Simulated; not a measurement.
# TaSi (rocksalt type): how the settings move a single-point run

Aim: see which settings change the result for TaSi (rocksalt type), by how much, and at what cost.

Method: reference: DFT, PBE, norm-conserving pseudopotentials, the program's default files, scalar-relativistic.

**1. The structure to begin with**

Symmetry: Fm-3m, No. 225, cubic system. Conventional cell: a = 4.859 Å, b = 4.859 Å, c = 4.859 Å, α = 90.00°, β = 90.00°, γ = 90.00°. Ta (site symmetry m-3m) is surrounded by 6 Si at 2.43 Å. Si (site symmetry m-3m) has 6 Ta at 2.43 Å as nearest neighbours.

Structure file:

```xyz
2
Lattice="0.0000 2.4295 2.4295 2.4295 0.0000 2.4295 2.4295 2.4295 0.0000" Properties=species:S:1:pos:R:3 pbc="T T T"
Ta    0.0000    0.0000    0.0000
Si    2.4295    2.4295    2.4295
```

**2. The reference run**

The input, input.yaml:

```yaml
crystal:
  lattice:
    - [0.0, 2.4295332442, 2.4295332442]
    - [2.4295332442, 0.0, 2.4295332442]
    - [2.4295332442, 2.4295332442, 0.0]
  atoms:
    - { symbol: Ta, position: [0.0, 0.0, 0.0] }
    - { symbol: Si, position: [0.5, 0.5, 0.5] }
kpoints:
  mp_grid: { grid: [14, 14, 14] }
scf:
  occupations: { method: fermi_dirac, width: 0.05 }
hamiltonian:
  xc: pbe
  pseudopotentials: { kind: nc }
output:
  forces: true
  stress: true
  eigenvalues: true
```

Run with:

```console
dft run input.yaml --threads 1 --pin off --max-ram 2048MiB --backend cpu --events-out ev --progress --plain --runs-dir out
```

From the output:

```text
[...]
Basis set: ecut = 1000 eV, 2085 PW (Γ), exchange–correlation on 72×72×72 points (8 copies of the dense FFT grid, shifted against one another)
[...]
k-points: 104 of 2744
[...]
SCF iter   1: F=—  HF=-8181.758565 eV  |F-HF|=—  |Δ(HF+E_count)|=         —  Δρ=4.38e-2  dr2=5.63e-1  ethr=3.10e-3  ⟨swp⟩=5.9  Hψ=10656  notcnv=0
preconditioner: auto → Kerker (q_TF=auto, 2.764 Å⁻¹)  [metal: Δε(μ)=0.060 eV  Ē_g=21.351 eV  σ=0.050 eV  W_gap=0.29  n_scr=14 (ndim 8)  ℏωp=37.3 eV  f_vac=0.000  D(μ)=0.86/eV (n_scr^D=8)]
SCF iter   2: F=—  HF=-8181.645732 eV  |F-HF|=—  |Δ(HF+E_count)|=   1.13e-1  Δρ=2.41e-2  dr2=1.47e-1  ethr=1.82e-3  ⟨swp⟩=2.0  Hψ=3324  notcnv=0  defer=9
[...]
SCF iter   6: F=—  HF=-8181.616742 eV  |F-HF|=—  |Δ(HF+E_count)|=   1.71e-7  Δρ=2.59e-5  dr2=1.22e-7  ethr=9.08e-9  ⟨swp⟩=2.5  Hψ=3625  notcnv=0  defer=9
SCF iter   7: F=-8181.616742 eV  HF=-8181.616742 eV  |F-HF|=4.33e-10  |Δ(HF+E_count)|=   2.55e-8  Δρ=3.38e-6  dr2=1.34e-9  ethr=3.23e-10  ⟨swp⟩=5.0  Hψ=8375  notcnv=0
[...]
SCF converged after 7 iterations
Free energy (F): -8181.616742 eV
[...]
E sigma→0 (E₀):  -8181.612114 eV
[...]
Fermi energy:    22.835499 eV
[...]
  P = ⅓ Tr σ = 38.9735 GPa (389.735 kbar)
[...]
```

Wall time 9.9 s (1 thread of Arm Neoverse V1, shared host); peak memory 0.33 GiB.

**3. Changing settings: preconditioner none**

input.yaml, as its differences from that of step 2:

```diff
@@ -12,2 +12,3 @@
   occupations: { method: fermi_dirac, width: 0.05 }
+  mixing: { preconditioner: none }
 hamiltonian:
```

Run with:

```console
dft run input.yaml --threads 1 --pin off --max-ram 2048MiB --backend cpu --events-out ev --progress --plain --runs-dir out
```

What it wrote, shortened:

```text
[...]
Pseudopotentials: kind: nc
Pseudopotential: Ta, nc, valence charge 27, recommended cutoff 1000 eV (normal), Ta.nc.paw
Pseudopotential: Si, nc, valence charge 4, recommended cutoff 489.804952 eV (normal), Si.nc.paw
Functional definition: PBE
[...]
Crystal: 2 atoms, lattice volume = 28.681 Å³
Basis set: ecut = 1000 eV, 2085 PW (Γ), exchange–correlation on 72×72×72 points (8 copies of the dense FFT grid, shifted against one another)
Bands: 20, of which v1, the nominal top of the filled ones, is band 16 counted from 1 (15 counted from 0)
Symmetry: 48 space group operations
Space group: Fm-3m (ITA 225), of the structure as read, at distance tolerance 3.1e-5 Å
k-points: 104 of 2744
[...]
SCF iter   1: F=—  HF=-8181.758565 eV  |F-HF|=—  |Δ(HF+E_count)|=         —  Δρ=4.38e-2  dr2=5.63e-1  ethr=3.10e-3  ⟨swp⟩=5.9  Hψ=10656  notcnv=0
[...]
SCF iter   7: F=-8181.616742 eV  HF=-8181.616742 eV  |F-HF|=3.59e-10  |Δ(HF+E_count)|=   1.12e-8  Δρ=3.66e-6  dr2=7.85e-10  ethr=3.23e-10  ⟨swp⟩=5.8  Hψ=8534  notcnv=0
[...]
SCF converged after 7 iterations
Free energy (F): -8181.616742 eV
[...]
E sigma→0 (E₀):  -8181.612114 eV
Entropy (-TS):   -0.009256 eV (-4.628 meV/atom)
Fermi energy:    22.835500 eV
[...]
--- Forces (eV/Å), atoms counted from 1 ---
  atom   1  Ta    -0.00000000    -0.00000000     0.00000000
  atom   2  Si    -0.00000000     0.00000000    -0.00000000
[...]
--- Stress (GPa, compression-positive) ---
       38.973512       0.000000      -0.000000
        0.000000      38.973512       0.000000
       -0.000000       0.000000      38.973512
  P = ⅓ Tr σ = 38.9735 GPa (389.735 kbar)
--- Band table (eV; the first three rows and the last of 104) ---
  k-point 0: bands = ["-45.2272", "-11.7329", "-11.7329", "-11.7329", "2.9759", "2.9953", "2.9953", "2.9953", "3.0123", "3.0123", "3.0123", "10.2350", "21.1137", "21.1137", "21.1137", "22.0373", "22.0373", "25.6618", "25.6618", "25.6618"]
[...]
```

Wall time 10 s (1 thread of Arm Neoverse V1, shared host); peak memory 0.36 GiB.

Energy and cycle count are those of the reference, so the change (mixing) left the result and the number of cycles as they were.

**4. Side by side**

```tsv
run	ending	energy change	pressure (GPa)	gap (eV)	force (eV/Å)	cycles	time
reference	converged	0	39.0	0.00	0.00	7	9.9 s
1: preconditioner none	converged	0.0 meV/atom	39.0	0.00	0.00	7	10 s
```

Residual by cycle in the longest SCF loop of each run; runs are numbered as in the table. The quantity is the density residual dr2, in eV.

```tsv
cycle	reference	run 1
1	0.563	0.563
2	0.147	0.0719
3	0.00216	0.0117
4	6.9e-5	4.1e-4
5	2.8e-6	3.9e-6
6	1.2e-7	2.0e-7
7	1.3e-9	7.8e-10
```

Energy and cycle count are those of the reference, so the change (mixing) left the result and the number of cycles as they were. The structure is not at rest: the sound run finds 39 GPa, so these are no properties of the relaxed crystal. 
